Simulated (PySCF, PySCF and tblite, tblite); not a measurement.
# C₇H₈O: a scan of ring puckering, part 4 of 4

PySCF and tblite. Atoms count from 0. The steps go on from the part before.

## 20. Couplings, coordinate held at 7.5: B3LYP/6-31G*+pcJ-1

What the job is given:

```
{"job": {"kind": "j", "xc": "B3LYP", "basis": {"default": "6-31G*", "H": "pcJ-1"}, "nuclei": ["H"], "every": 2, "pop": false}, "charge": 0, "multiplicity": 1}
C     -3.074883    -0.572614     0.570765
C     -1.811415    -0.572056     0.160166
C     -0.776259     0.237630     0.763432
C      0.478049     0.277389     0.329633
C      1.714183     1.005909     0.796901
C      2.497954     0.160438    -0.192606
O      3.662100    -0.018971    -0.391386
C      1.224393    -0.416888    -0.786252
H     -3.400948     0.045455     1.390986
H     -3.827016    -1.184717     0.104643
H     -1.506371    -1.198024    -0.667497
H     -1.063901     0.838508     1.616565
H      1.993044     0.892195     1.844632
H      1.730392     2.069440     0.555782
H      1.005488    -0.030157    -1.782417
H      1.173460    -1.505206    -0.823552
```

Standard output:

```text
coarse grid: 13648 points
cycle   1  E = -346.6179881143  dE =  1.319e+00  |g| = 8.613e-01  |ddm| = 3.801e+00
cycle   2  E = -346.1159082979  dE =  5.021e-01  |g| = 1.797e+00  |ddm| = 2.492e+00
cycle   3  E = -346.7644548099  dE = -6.485e-01  |g| = 2.539e-01  |ddm| = 1.911e+00
cycle   4  E = -346.7800777819  dE = -1.562e-02  |g| = 7.026e-02  |ddm| = 3.221e-01
cycle   5  E = -346.7808423907  dE = -7.646e-04  |g| = 4.474e-02  |ddm| = 9.961e-02
cycle   6  E = -346.7813624817  dE = -5.201e-04  |g| = 5.611e-03  |ddm| = 4.215e-02
cycle   7  E = -346.7813694977  dE = -7.016e-06  |g| = 1.975e-03  |ddm| = 6.010e-03
final grid: 132640 points
cycle   8  E = -346.7168921778  dE = -3.419e-05  |g| = 7.786e-03  |ddm| = 3.417e-02
cycle   9  E = -346.7168679981  dE =  2.418e-05  |g| = 1.334e-02  |ddm| = 1.754e-02
cycle  10  E = -346.7169055655  dE = -3.757e-05  |g| = 2.855e-03  |ddm| = 1.220e-02
cycle  11  E = -346.7169072610  dE = -1.695e-06  |g| = 3.148e-04  |ddm| = 2.413e-03
cycle  12  E = -346.7169072752  dE = -1.425e-08  |g| = 2.231e-04  |ddm| = 5.213e-04
cycle  13  E = -346.7169072890  dE = -1.381e-08  |g| = 3.263e-05  |ddm| = 2.361e-04
cycle  14  E = -346.7169072893  dE = -2.460e-10  |g| = 8.758e-06  |ddm| = 3.720e-05
converged SCF energy = -346.7169072893

Indirect spin-spin couplings (Hz)
  i      j    bonds     total        FC       PSO       DSO        SD
  8 H    9 H    2     -0.368     0.351     2.899    -3.617         -
  8 H   10 H    3     16.313    17.913     1.700    -3.301         -
  8 H   11 H    4     -0.516    -0.965    -0.942     1.391         -
  8 H   12 H    6     -1.684    -1.577     0.214    -0.321         -
  8 H   13 H    6     -2.263    -2.130     0.263    -0.396         -
  8 H   14 H    6     -2.046    -1.782     0.496    -0.759         -
  8 H   15 H    6     -1.543    -1.272     0.503    -0.774         -
  9 H   10 H    3     11.361    11.859     0.170    -0.668         -
  9 H   11 H    4     -1.568    -0.908     1.056    -1.717         -
  9 H   12 H    6     -1.939    -1.679     0.520    -0.781         -
  9 H   13 H    6     -2.520    -2.256     0.521    -0.784         -
  9 H   14 H    6     -2.053    -1.898     0.307    -0.462         -
  9 H   15 H    6     -1.498    -1.374     0.233    -0.357         -
 10 H   11 H    3     10.075    11.171     1.835    -2.932         -
 10 H   12 H    5      0.498     0.811     0.684    -0.997         -
 10 H   13 H    5      0.805     1.098     0.659    -0.952         -
 10 H   14 H    5      1.369     1.008    -0.662     1.022         -
 10 H   15 H    5      1.213     0.636    -1.160     1.738         -
 11 H   12 H    4     -2.413    -2.514    -0.245     0.346         -
 11 H   13 H    4     -3.364    -3.337     0.043    -0.071         -
 11 H   14 H    4     -4.263    -3.717     1.010    -1.557         -
 11 H   15 H    4     -3.564    -2.988     1.014    -1.590         -
 12 H   13 H    2    -26.908   -26.701     1.991    -2.198         -
 12 H   14 H    4     -9.353    -8.583     1.519    -2.289         -
 12 H   15 H    4      4.149     4.626     0.964    -1.440         -
 13 H   14 H    4     -1.548    -1.341     0.382    -0.590         -
 13 H   15 H    4     -9.350    -8.581     1.516    -2.285         -
 14 H   15 H    2    -26.091   -25.910     1.945    -2.127         -
```

Wall time 22 s (1 thread of Arm Neoverse V2, shared host); peak memory 0.87 GiB.

Key values: HOMO -6.23 eV, LUMO -1.21 eV; dipole 2.37 D.

## 21. Couplings, coordinate held at 36.5: B3LYP/6-31G*+pcJ-1

What the job is given:

```
{"job": {"kind": "j", "xc": "B3LYP", "basis": {"default": "6-31G*", "H": "pcJ-1"}, "nuclei": ["H"], "every": 2, "pop": false}, "charge": 0, "multiplicity": 1}
C     -2.953566    -0.755687     0.707909
C     -1.741884    -0.617683     0.178184
C     -0.722992     0.234494     0.745053
C      0.466927     0.447376     0.191797
C      1.718313     1.165824     0.635571
C      2.266241    -0.142155     0.095747
O      2.989690    -0.977126     0.554020
C      1.227928    -0.160391    -0.998191
H     -3.241501    -0.224062     1.600166
H     -3.697190    -1.398965     0.270772
H     -1.474414    -1.155447    -0.721126
H     -0.972552     0.744059     1.667452
H      1.856386     1.388706     1.691911
H      1.955693     2.030225     0.023659
H      1.393469     0.560171    -1.791475
H      0.921690    -1.123596    -1.398855
```

Standard output:

```text
coarse grid: 13648 points
cycle   1  E = -346.6006374544  dE =  1.381e+00  |g| = 8.641e-01  |ddm| = 3.785e+00
cycle   2  E = -346.0823597841  dE =  5.183e-01  |g| = 1.822e+00  |ddm| = 2.526e+00
cycle   3  E = -346.7475403842  dE = -6.652e-01  |g| = 2.423e-01  |ddm| = 1.949e+00
cycle   4  E = -346.7618306707  dE = -1.429e-02  |g| = 6.703e-02  |ddm| = 3.037e-01
cycle   5  E = -346.7626414608  dE = -8.108e-04  |g| = 3.597e-02  |ddm| = 8.972e-02
cycle   6  E = -346.7629684855  dE = -3.270e-04  |g| = 6.951e-03  |ddm| = 3.712e-02
cycle   7  E = -346.7629806499  dE = -1.216e-05  |g| = 2.030e-03  |ddm| = 8.050e-03
cycle   8  E = -346.7629816423  dE = -9.925e-07  |g| = 4.817e-04  |ddm| = 2.677e-03
final grid: 132640 points
cycle   9  E = -346.6984930569  dE = -3.895e-05  |g| = 6.910e-03  |ddm| = 2.950e-02
cycle  10  E = -346.6984803861  dE =  1.267e-05  |g| = 1.043e-02  |ddm| = 1.546e-02
cycle  11  E = -346.6985038738  dE = -2.349e-05  |g| = 2.980e-03  |ddm| = 1.041e-02
cycle  12  E = -346.6985056779  dE = -1.804e-06  |g| = 1.768e-04  |ddm| = 2.530e-03
cycle  13  E = -346.6985056766  dE =  1.299e-09  |g| = 1.979e-04  |ddm| = 4.066e-04
cycle  14  E = -346.6985056872  dE = -1.067e-08  |g| = 2.716e-05  |ddm| = 2.150e-04
cycle  15  E = -346.6985056874  dE = -1.577e-10  |g| = 9.306e-06  |ddm| = 3.350e-05
converged SCF energy = -346.6985056874

Indirect spin-spin couplings (Hz)
  i      j    bonds     total        FC       PSO       DSO        SD
  8 H    9 H    2     -0.351     0.383     2.889    -3.623         -
  8 H   10 H    3     16.334    17.930     1.695    -3.291         -
  8 H   11 H    4     -0.520    -0.980    -0.968     1.427         -
  8 H   12 H    6     -0.578    -0.504     0.153    -0.227         -
  8 H   13 H    6     -2.597    -2.392     0.416    -0.621         -
  8 H   14 H    6     -2.161    -1.876     0.562    -0.847         -
  8 H   15 H    6     -0.576    -0.303     0.497    -0.770         -
  9 H   10 H    3     11.365    11.855     0.171    -0.661         -
  9 H   11 H    4     -1.565    -0.909     1.052    -1.708         -
  9 H   12 H    6     -0.808    -0.547     0.531    -0.792         -
  9 H   13 H    6     -2.786    -2.505     0.556    -0.836         -
  9 H   14 H    6     -2.201    -1.975     0.462    -0.688         -
  9 H   15 H    6     -0.450    -0.356     0.157    -0.251         -
 10 H   11 H    3     10.106    11.199     1.824    -2.917         -
 10 H   13 H    5      0.958     1.219     0.639    -0.901         -
 10 H   14 H    5      0.959     0.927     0.043    -0.011         -
 10 H   15 H    5      0.797     0.022    -1.627     2.401         -
 11 H   12 H    4     -0.786    -1.029    -0.558     0.801         -
 11 H   13 H    4     -3.940    -3.648     0.584    -0.876         -
 11 H   14 H    4     -4.140    -3.609     1.067    -1.598         -
 11 H   15 H    4     -2.184    -1.579     1.029    -1.634         -
 12 H   13 H    2    -14.078   -13.710     2.079    -2.448         -
 12 H   14 H    4     -1.278    -0.612     1.405    -2.072         -
 12 H   15 H    4      9.047     9.711     1.527    -2.192         -
 13 H   14 H    4     -2.964    -3.422    -0.914     1.373         -
 13 H   15 H    4     -1.231    -0.570     1.392    -2.053         -
 14 H   15 H    2    -13.334   -12.969     2.055    -2.421         -
```

Run time: 22 s. Hardware: 1 thread of Arm Neoverse V2, shared host; peak memory 0.87 GiB.

This run: HOMO -6.36 eV, LUMO -1.48 eV; dipole 2.95 D.

## 22. The scan in numbers

What the job is given:

```
{"job": {"smiles": "C=CC=C1CC(=O)C1", "charge": 0, "mult": 1, "motion": "ring puckering", "what": "4-membered ring", "atoms": [3, 4, 5, 7], "ring": [3, 4, 5, 7], "study": "scan", "drives": [{"terms": [["t", [3, 4, 5, 7], 1]], "values": [-40, -32, -24, -16, -8, 0, 8, 16, 24, 32, 40]}], "seed": 901, "jobs": [{"kind": "nmr", "xc": "PBE0", "basis": "pcSseg-1", "every": 1}, {"kind": "j", "xc": "B3LYP", "basis": {"default": "6-31G*", "H": "pcJ-1"}, "nuclei": ["H"], "every": 2}], "xc": "PBE0", "basis": "pcSseg-1", "kind": "scan"}, "charge": 0, "multiplicity": 1}
C     -3.088333    -0.537499     0.538075
C     -1.821897    -0.545586     0.136288
C     -0.783239     0.249385     0.753073
C      0.484401     0.245024     0.357063
C      1.720087     0.970015     0.830623
C      2.486607     0.243647    -0.261689
O      3.628170     0.243543    -0.614171
C      1.237576    -0.481921    -0.731990
H     -3.413973     0.075487     1.362531
H     -3.842284    -1.139361     0.061347
H     -1.516431    -1.168415    -0.693781
H     -1.079850     0.876543     1.583994
H      2.049536     0.736029     1.843506
H      1.704345     2.055223     0.724202
H      0.941457    -0.246162    -1.754731
H      1.286227    -1.567009    -0.634706
```

Standard output:

```text
coordinate    xTB      DFT (kcal/mol)
   -36.50    9.194   11.358
   -29.50    5.507    6.227
   -22.30    2.855    2.981
   -15.00    1.183    1.180
    -7.60    0.285    0.284
     0.00    0.000    0.000
     7.50    0.282    0.279
    15.00    1.167    1.154
    22.30    2.858    2.988
    29.50    5.489    6.187
    36.50    9.194   11.372
```

Shieldings (ppm) of atoms that vary much, hydrogens weighed ten times:

```csv
coordinate (°),DFT energy (kcal/mol),O6,C5,H13,H12,C3
-36.5,11.36,-213.2,6.6,28.94,27.85,57.8
-29.5,6.23,-247.4,-4.1,28.78,27.80,55.0
-22.3,2.98,-282.8,-12.8,28.59,27.78,52.5
-15.0,1.18,-311.9,-18.6,28.36,27.80,50.5
-7.6,0.28,-332.0,-22.1,28.15,27.86,49.4
0.0,0.00,-339.0,-23.2,27.97,27.97,49.0
7.5,0.28,-331.9,-22.1,27.86,28.15,49.4
15.0,1.15,-312.0,-18.6,27.80,28.36,50.6
22.3,2.99,-283.1,-12.8,27.78,28.58,52.4
29.5,6.19,-247.6,-4.1,27.79,28.78,55.0
36.5,11.37,-213.0,6.5,27.86,28.94,57.9
```

Couplings (Hz) that vary most:

```csv
coordinate (°),H12–H15,H13–H14,H12–H13,H14–H15,H12–H14,H13–H15
-36.5,-3.0,9.0,-14.0,-13.3,-1.2,-1.3
-22.3,-4.1,8.1,-21.4,-20.9,-5.1,-5.2
-7.6,-1.6,4.1,-26.9,-26.1,-9.4,-9.4
7.5,4.1,-1.5,-26.9,-26.1,-9.4,-9.3
22.3,8.1,-4.1,-21.5,-20.9,-5.2,-5.2
36.5,9.0,-3.0,-14.1,-13.3,-1.3,-1.2
```

## 23. Results

What follows sums up all 4 parts.

| quantity | value |
| --- | --- |
| energy range along the scan | DFT 11.37, xTB 9.19 kcal/mol |
| range of σ(O6) | -339.0 to -213.0 ppm |

The coupling H12–H15 swings from -4.1 to 9.0 Hz along the coordinate. The DFT energy changes by 11.37 kcal/mol over the points computed, against kT of 0.59 kcal/mol at 298 K.
